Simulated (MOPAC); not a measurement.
**PM6-DH2X run of C2H8BN (SMILES CBNC)**

Aim: the vertical ionisation energy of C2H8BN at PM6-DH2X, from 2 runs. 

The calculation is run with MOPAC 23.2.5.

10 further runs of the same task are left out: 3 that didn't finish, 7 set aside as unsound or not needed.

### Step 1. The system as given

C2H8BN: 12 atoms, total charge 0, spin state singlet. SMILES: `CBNC`. Geometry: optimised at PM6-DH2X. This is one conformer, not always the lowest.

Bond lengths: C1–B2 1.585 Å, B2–N3 1.395 Å, N3–C4 1.468 Å, C1–H5 1.087 Å, C1–H6 1.092 Å, C1–H7 1.091 Å, B2–H8 1.189 Å, N3–H9 1.004 Å, C4–H10 1.105 Å, C4–H11 1.104 Å, C4–H12 1.104 Å. Some angles: C1–B2–N3 118.9°, B2–N3–C4 122.0°, C1–B2–H8 119.4°, N3–B2–H8 121.7°, B2–C1–H5 114.6°, B2–C1–H6 108.1°, B2–C1–H7 108.2°, B2–N3–H9 122.7°, C4–N3–H9 115.3°, N3–C4–H10 111.4°.

### Step 2. The harmonic vibrations at PM6-DH2X

run.mop reads:

```
PM6-DH2X THERMO(298,398,100) FORCE AUX(PRECISION=6) T=10M THREADS=1
job C2H8BN
CBNC
C -1.823488 1 0.732147 1 0.310669 1
B -0.285920 1 0.627914 1 -0.057760 1
N 0.348836 1 -0.609838 1 0.041548 1
C 1.769435 1 -0.783972 1 -0.284446 1
H -2.275459 1 -0.202099 1 0.633920 1
H -2.358873 1 1.095999 1 -0.568211 1
H -1.933065 1 1.469893 1 1.107598 1
H 0.296343 1 1.602188 1 -0.411304 1
H -0.129272 1 -1.441896 1 0.337839 1
H 2.231604 1 0.170366 1 -0.596339 1
H 2.339753 1 -1.153533 1 0.586137 1
H 1.907216 1 -1.499599 1 -1.114295 1
```

Launch:

```console
mopac run.mop
```

run.out:

```text
MOPAC v23.2.5
PM6-DH2X CALCULATION RESULTS

 *  PM6-DH2X   - CORRECT DISPERSION, HALOGEN AND HYDROGEN BOND TERMS USING PM6-DH2X
 *  FORCE      - FORCE CALCULATION SPECIFIED
 *  THREADS=1  - MULTI-THREADING NOT USED
 *  AUX        - OUTPUT AUXILIARY INFORMATION
 *  THERMO     - THERMODYNAMIC QUANTITIES TO BE CALCULATED
PM6-DH2X THERMO(298,398,100) FORCE AUX(PRECISION=6) T=10M THREADS=1
 job C2H8BN
 CBNC
   ATOM   CHEMICAL          X               Y               Z
  NUMBER   SYMBOL      (ANGSTROMS)     (ANGSTROMS)     (ANGSTROMS)

     1       C         -1.82348800  *   0.73214700  *   0.31066900  *
     2       B         -0.28592000  *   0.62791400  *  -0.05776000  *
     3       N          0.34883600  *  -0.60983800  *   0.04154800  *
[... 8 lines of this table left out ...]
    12       H          1.90721600  *  -1.49959900  *  -1.11429500  *

          CARTESIAN COORDINATES

    NO.       ATOM           X           Y           Z

     1         C         -1.8235      0.7321      0.3107
     2         B         -0.2859      0.6279     -0.0578
     3         N          0.3488     -0.6098      0.0415
[... 8 lines of this table left out ...]
    12         H          1.9072     -1.4996     -1.1143

           Empirical Formula: C2 H8 N B  =    12 atoms

      MOLECULAR POINT GROUP   :   Cs

      RHF CALCULATION, NO. OF DOUBLY OCCUPIED LEVELS = 12

          HEAT OF FORMATION =     -31.681311 KCALS/MOLE

          CARTESIAN COORDINATE DERIVATIVES

   NUMBER  ATOM         X            Y            Z

     1       C     -0.000501     0.004585    -0.000384
     2       B     -0.001900    -0.012387    -0.009295
     3       N     -0.005255     0.022275    -0.016792
[... 8 lines of this table left out ...]
    12       H     -0.000081    -0.010227    -0.010737

 DIPOLE           X         Y         Z       TOTAL
 POINT-CHG.     1.640     0.831     0.005     1.838
 HYBRID        -0.339     0.715     0.001     0.792
 SUM            1.300     1.546     0.006     2.021

          GRADIENT NORM =   0.05648

          MOLECULAR WEIGHT =   56.90

          ROTATIONAL CONSTANTS IN CM(-1)

          A =    1.05262043   B =    0.12257896   C =    0.11455167

           PRINCIPAL MOMENTS OF INERTIA IN UNITS OF 10**(-40)*GRAM-CM**2

          A =       26.5934   B =      228.3651   C =      244.3679

          ORIENTATION OF MOLECULE IN FORCE CALCULATION

    NO.       ATOM         X         Y         Z

     1          C      -1.9124   -0.6621   -0.0006
     2          B      -0.3279   -0.6621   -0.0006
     3          N       0.3464    0.5586   -0.0006
[... 8 lines of this table left out ...]
    12          H       2.1859    1.1611    0.8992

    FIRST DERIVATIVES WILL BE USED IN THE CALCULATION OF SECOND DERIVATIVES

          ESTIMATED TIME TO COMPLETE CALCULATION =        0.00 SECONDS

    FOR POINT-GROUP Cs   THERE ARE   2 UNIQUE SYMMETRY FUNCTIONS.

 STEP:   1 TIME =     0.00 SECS, INTEGRAL =      0.00 TIME LEFT:    600.00
 STEP:   2 TIME =     0.01 SECS, INTEGRAL =      0.01 TIME LEFT:    599.99
 STEP:   3 TIME =     0.00 SECS, INTEGRAL =      0.01 TIME LEFT:    599.99
 STEP:   4 TIME =     0.01 SECS, INTEGRAL =      0.02 TIME LEFT:    599.98
 STEP:   5 TIME =     0.00 SECS, INTEGRAL =      0.02 TIME LEFT:    599.98
 STEP:   6 TIME =     0.01 SECS, INTEGRAL =      0.02 TIME LEFT:    599.98
 STEP:   7 TIME =     0.01 SECS, INTEGRAL =      0.03 TIME LEFT:    599.97
 STEP:   8 TIME =     0.00 SECS, INTEGRAL =      0.03 TIME LEFT:    599.97
 STEP:   9 TIME =     0.01 SECS, INTEGRAL =      0.04 TIME LEFT:    599.96
 STEP:  10 TIME =     0.01 SECS, INTEGRAL =      0.05 TIME LEFT:    599.95
 STEP:  11 TIME =     0.00 SECS, INTEGRAL =      0.05 TIME LEFT:    599.95
 STEP:  12 TIME =     0.01 SECS, INTEGRAL =      0.05 TIME LEFT:    599.95
 STEP:  13 TIME =     0.00 SECS, INTEGRAL =      0.05 TIME LEFT:    599.95
 STEP:  14 TIME =     0.01 SECS, INTEGRAL =      0.06 TIME LEFT:    599.94
 STEP:  15 TIME =     0.00 SECS, INTEGRAL =      0.06 TIME LEFT:    599.94
 STEP:  16 TIME =     0.01 SECS, INTEGRAL =      0.07 TIME LEFT:    599.93
 STEP:  17 TIME =     0.01 SECS, INTEGRAL =      0.08 TIME LEFT:    599.92
 STEP:  18 TIME =     0.00 SECS, INTEGRAL =      0.08 TIME LEFT:    599.92
 STEP:  19                       INTEGRAL =      0.08 TIME LEFT:    599.92
 STEP:  20                       INTEGRAL =      0.08 TIME LEFT:    599.92
 STEP:  21                       INTEGRAL =      0.08 TIME LEFT:    599.92
 STEP:  22 TIME =     0.01 SECS, INTEGRAL =      0.09 TIME LEFT:    599.91
 STEP:  23 TIME =     0.00 SECS, INTEGRAL =      0.09 TIME LEFT:    599.91
 STEP:  24 TIME =     0.01 SECS, INTEGRAL =      0.09 TIME LEFT:    599.91
 STEP:  25 TIME =     0.00 SECS, INTEGRAL =      0.09 TIME LEFT:    599.91
 STEP:  26 TIME =     0.01 SECS, INTEGRAL =      0.10 TIME LEFT:    599.90
 STEP:  27 TIME =     0.00 SECS, INTEGRAL =      0.10 TIME LEFT:    599.90
 STEP:  28 TIME =     0.01 SECS, INTEGRAL =      0.11 TIME LEFT:    599.89
 STEP:  29 TIME =     0.01 SECS, INTEGRAL =      0.12 TIME LEFT:    599.88
 STEP:  30 TIME =     0.00 SECS, INTEGRAL =      0.12 TIME LEFT:    599.88
 STEP:  31 TIME =     0.01 SECS, INTEGRAL =      0.12 TIME LEFT:    599.88
 STEP:  32 TIME =     0.00 SECS, INTEGRAL =      0.12 TIME LEFT:    599.88
 STEP:  33 TIME =     0.01 SECS, INTEGRAL =      0.13 TIME LEFT:    599.87
 STEP:  34                       INTEGRAL =      0.13 TIME LEFT:    599.87
 STEP:  35                       INTEGRAL =      0.13 TIME LEFT:    599.87
 STEP:  36                       INTEGRAL =      0.13 TIME LEFT:    599.87

(To convert to Hartree/Bohr^2, multiply by (10^(-21) x N x a0^2)/(4.184 x 627.51) =  0.0642)

[... 20 lines left out ...]
          HEAT OF FORMATION =     -31.681311 KCALS/MOLE
[... 5 lines left out ...]
         DOES NOT INCLUDE THE  1 IMAGINARY FREQUENCIES
[... 43 lines left out ...]
           MASS-WEIGHTED COORDINATE ANALYSIS (NORMAL COORDINATES)
[... 45 lines left out ...]
 TRANSITION DIPOLE   0.0310         C  4 -- H 12         +31.5% (-99.9%)      0.2%
[... 7 lines left out ...]
 TRANSITION DIPOLE   0.1766         C  1 -- H  7         +32.7% (300.6%)      0.3%
[... 7 lines left out ...]
 TRANSITION DIPOLE   0.3688         C  1 -- B  2         +14.0% (205.6%)      0.0%
[... 7 lines left out ...]
 TRANSITION DIPOLE   0.1565         C  1 -- B  2         +18.8% (247.6%)      0.1%
[... 7 lines left out ...]
 TRANSITION DIPOLE   0.1588         C  4 -- H 10         +10.1% (106.9%)      1.2%
[... 7 lines left out ...]
 TRANSITION DIPOLE   0.7361         B  2 -- H  8         +16.7% ( 56.5%)      0.0%
[... 7 lines left out ...]
 TRANSITION DIPOLE   0.8416         C  1 -- H  7         +27.3% ( 63.1%)      9.7%
[... 7 lines left out ...]
 TRANSITION DIPOLE   0.3080         C  1 -- H  7         +17.9% ( 65.2%)     13.8%
[... 7 lines left out ...]
 TRANSITION DIPOLE   0.3661         C  1 -- B  2         +16.0% ( 45.5%)      0.0%
[... 7 lines left out ...]
 TRANSITION DIPOLE   0.7452         C  1 -- B  2         +15.0% ( 57.3%)     53.8%
[... 7 lines left out ...]
 TRANSITION DIPOLE   0.0998         C  1 -- B  2         +18.5% ( 51.0%)     66.3%
[... 7 lines left out ...]
 TRANSITION DIPOLE   0.3633         C  4 -- H 11         +36.1% ( 74.7%)     12.9%
[... 7 lines left out ...]
 TRANSITION DIPOLE   0.3786         C  1 -- B  2         +19.4% ( 57.9%)     97.0%
[... 7 lines left out ...]
 TRANSITION DIPOLE   0.0883         B  2 -- N  3         +16.2% ( 59.9%)     32.4%
[... 7 lines left out ...]
 TRANSITION DIPOLE   0.4826         C  4 -- H 12         +23.6% ( 41.0%)      7.2%
[... 7 lines left out ...]
 TRANSITION DIPOLE   0.3323         C  4 -- H 12         +31.4% ( 49.0%)      1.2%
[... 7 lines left out ...]
 TRANSITION DIPOLE   0.9062         C  1 -- H  7         +28.2% ( 56.6%)      4.4%
[... 7 lines left out ...]
 TRANSITION DIPOLE   0.5629         C  1 -- H  6         +20.9% ( 39.6%)     11.3%
[... 5 lines left out ...]
 VIBRATION         19   10A'          ATOM PAIR      ENERGY CONTRIBUTION    RADIAL
 FREQUENCY          1286.19         C  1 -- H  5         +26.6% ( 56.9%)      8.0%
 TRANSITION DIPOLE   0.8432         C  1 -- H  7         +24.1% ( 54.2%)      0.4%
 TRAVEL (Ang.)       0.2732         C  1 -- H  6         +24.1% ( 54.1%)      0.5%
 REDUCED MASS        0.7024         C  1 -- B  2         +14.1% ( 41.4%)     89.1%
 EFFECTIVE MASS      3.6065
 FORCE CONSTANT      0.6847

 VIBRATION         20   11A'          ATOM PAIR      ENERGY CONTRIBUTION    RADIAL
 FREQUENCY          1338.85         N  3 -- H  9         +20.3% ( 53.1%)      0.1%
 TRANSITION DIPOLE   0.3764         C  4 -- H 11         +17.6% ( 49.4%)      1.4%
 TRAVEL (Ang.)       0.2863         C  4 -- H 12         +17.6% ( 49.4%)      1.4%
 REDUCED MASS        0.6143         C  4 -- H 10         +14.0% ( 44.1%)      5.5%
 EFFECTIVE MASS      3.8612
 FORCE CONSTANT      0.6487

 VIBRATION         21   12A'          ATOM PAIR      ENERGY CONTRIBUTION    RADIAL
 FREQUENCY          1359.56         N  3 -- H  9         +31.4% ( 56.8%)      0.0%
 TRANSITION DIPOLE   0.7216         C  4 -- H 10         +18.1% ( 43.0%)      0.6%
 TRAVEL (Ang.)       0.3910         B  2 -- N  3         +12.5% ( 35.8%)     98.8%
 REDUCED MASS        0.3245         C  4 -- H 11         +10.4% ( 32.7%)      2.1%
 EFFECTIVE MASS      2.5058         C  4 -- H 12         +10.4% ( 32.7%)      2.0%
 FORCE CONSTANT      0.3534

 VIBRATION         22   13A'          ATOM PAIR      ENERGY CONTRIBUTION    RADIAL
 FREQUENCY          1523.73         B  2 -- N  3         +34.3% ( 80.4%)     90.7%
 TRANSITION DIPOLE   1.8229         N  3 -- H  9         +25.9% ( 70.0%)      1.3%
 TRAVEL (Ang.)       0.1105         N  3 -- C  4         +16.5% ( 55.9%)     58.8%
 REDUCED MASS        3.6227         C  1 -- B  2         +10.1% ( 43.8%)     62.4%
 EFFECTIVE MASS      9.5675
 FORCE CONSTANT      4.9557

 VIBRATION         23   10A"          ATOM PAIR      ENERGY CONTRIBUTION    RADIAL
 FREQUENCY          2665.16         C  4 -- H 11         +49.2% ( 72.2%)     97.8%
 TRANSITION DIPOLE   0.5391         C  4 -- H 12         +49.2% ( 72.2%)     98.2%
 TRAVEL (Ang.)       0.2252         N  3 -- C  4          +0.9% (  9.5%)      0.0%
 REDUCED MASS        0.4990         C  4 -- H 10          +0.8% (  9.2%)      0.0%
 EFFECTIVE MASS      1.4463
 FORCE CONSTANT      2.0883

 VIBRATION         24   14A'          ATOM PAIR      ENERGY CONTRIBUTION    RADIAL
 FREQUENCY          2666.11         C  4 -- H 10         +62.1% ( 81.2%)     99.6%
 TRANSITION DIPOLE   0.5705         C  4 -- H 12         +18.3% ( 44.1%)     86.6%
 TRAVEL (Ang.)       0.2323         C  4 -- H 11         +18.3% ( 44.1%)     87.4%
 REDUCED MASS        0.4688         N  3 -- C  4          +0.9% ( 10.0%)      0.1%
 EFFECTIVE MASS      1.4490
 FORCE CONSTANT      1.9633

 VIBRATION         25   11A"          ATOM PAIR      ENERGY CONTRIBUTION    RADIAL
 FREQUENCY          2694.00         C  1 -- H  7         +49.1% ( 72.2%)     97.2%
 TRANSITION DIPOLE   0.6485         C  1 -- H  6         +49.1% ( 72.2%)     97.9%
 TRAVEL (Ang.)       0.2228         C  1 -- B  2          +0.9% (  9.7%)      0.0%
 REDUCED MASS        0.5043         C  1 -- H  5          +0.8% (  9.3%)      0.0%
 EFFECTIVE MASS      1.4733
 FORCE CONSTANT      2.1564

 VIBRATION         26   15A'          ATOM PAIR      ENERGY CONTRIBUTION    RADIAL
 FREQUENCY          2702.65         C  1 -- H  5         +60.1% ( 79.8%)     99.2%
 TRANSITION DIPOLE   0.5293         C  1 -- H  6         +19.5% ( 45.4%)     86.5%
 TRAVEL (Ang.)       0.2325         C  1 -- H  7         +19.5% ( 45.4%)     87.9%
 REDUCED MASS        0.4614         C  1 -- B  2          +1.0% ( 10.1%)      0.7%
 EFFECTIVE MASS      1.4848
 FORCE CONSTANT      1.9855

 VIBRATION         27   16A'          ATOM PAIR      ENERGY CONTRIBUTION    RADIAL
 FREQUENCY          2762.02         C  4 -- H 10         +35.8% ( 57.6%)     96.1%
 TRANSITION DIPOLE   0.3672         C  4 -- H 11         +31.5% ( 54.0%)     95.4%
 TRAVEL (Ang.)       0.2754         C  4 -- H 12         +31.5% ( 54.0%)     95.3%
 REDUCED MASS        0.3219         N  3 -- H  9          +0.6% (  7.3%)     79.0%
 EFFECTIVE MASS      1.1304
 FORCE CONSTANT      1.4469

 VIBRATION         28   17A'          ATOM PAIR      ENERGY CONTRIBUTION    RADIAL
 FREQUENCY          2777.61         C  1 -- H  5         +38.7% ( 60.0%)     97.5%
 TRANSITION DIPOLE   0.4321         C  1 -- H  6         +30.2% ( 53.0%)     96.0%
 TRAVEL (Ang.)       0.2723         C  1 -- H  7         +30.2% ( 53.0%)     96.1%
 REDUCED MASS        0.3275         C  1 -- B  2          +0.2% (  4.6%)     98.3%
 EFFECTIVE MASS      1.1216
 FORCE CONSTANT      1.4887

 VIBRATION         29   18A'          ATOM PAIR      ENERGY CONTRIBUTION    RADIAL
 FREQUENCY          2822.67         N  3 -- H  9         +97.2% ( 99.3%)    100.0%
 TRANSITION DIPOLE   0.8134         B  2 -- N  3          +0.8% (  9.2%)     33.1%
 TRAVEL (Ang.)       0.1615         N  3 -- C  4          +0.8% (  8.8%)     13.5%
 REDUCED MASS        0.9161         C  4 -- H 10          +0.7% (  8.5%)     97.8%
 EFFECTIVE MASS      1.4065
 FORCE CONSTANT      4.3005

 VIBRATION         30   19A'          ATOM PAIR      ENERGY CONTRIBUTION    RADIAL
 FREQUENCY          2915.08         B  2 -- H  8         +97.0% ( 99.7%)    100.0%
 TRANSITION DIPOLE   0.1252         C  1 -- B  2          +1.3% ( 11.5%)     23.1%
 TRAVEL (Ang.)       0.1593         B  2 -- N  3          +1.3% ( 11.4%)     31.0%
 REDUCED MASS        0.9120         N  3 -- H  9          +0.4% (  6.1%)    100.0%
 EFFECTIVE MASS      1.4635
 FORCE CONSTANT      4.5659

      SYMMETRY NUMBER FOR POINT-GROUP Cs  =  1

          SYSTEM IS A GROUND STATE

 CBNC
 job C2H8BN

          MOLECULE IS NOT LINEAR

          THERE ARE 30 GENUINE VIBRATIONS IN THIS SYSTEM
          THIS THERMODYNAMICS CALCULATION IS LIMITED TO
          MOLECULES WHICH HAVE NO INTERNAL ROTATIONS

                    CALCULATED THERMODYNAMIC PROPERTIES
                                          *
   TEMP. (K)   PARTITION FUNCTION   H.O.F.    ENTHALPY  HEAT CAPACITY ENTROPY
                                   KCAL/MOL   CAL/MOLE    CAL/K/MOL  CAL/K/MOL

 298.00  VIB.     0.3992D+02                  2150.8857    14.4221    14.5442
         ROT.     0.4346D+05                   888.2803     2.9808    24.2032
         INT.     0.1735D+07                  3039.1660    17.4029    38.7475
[... 13 lines of this table left out ...]
         TOT.                      -29.160    7041.0984    28.0373    84.0390

   *: NOTE: HEATS OF FORMATION ARE RELATIVE TO THE
            ELEMENTS IN THEIR STANDARD STATE AT 298K
              (=  Standard Enthalpy of Formation).

            Hvib:  Zero-point energy is not included.
                   frequencies of less than zero cm-1 are not included.
            Hrot = (3/2)RT
            Htra = (3/2)RT + pV = (5/2)RT

            Heat capacity is Cp, not Cv

           FORCE CONSTANT IN CARTESIAN COORDINATES (Millidynes/A)

    ATOM   CHEMICAL       X               Y               Z
   NUMBER   SYMBOL  FORCE CONSTANT  FORCE CONSTANT  FORCE CONSTANT

      1       C        6.529793        6.208709        5.843775
      2       B        7.802224        9.256333        1.708954
      3       N        9.841089        9.821810        0.962773
[... 8 lines of this table left out ...]
     12       H        1.193996        1.318593        2.803473

 *                    *
 * JOB ENDED NORMALLY *
 *                    *

 TOTAL JOB TIME:             0.15 SECONDS

 == MOPAC DONE ==
```

Run time: 0.19 s. Hardware: 1 thread of Arm Neoverse N1, shared host.

(Continued in part 2 of 2.)
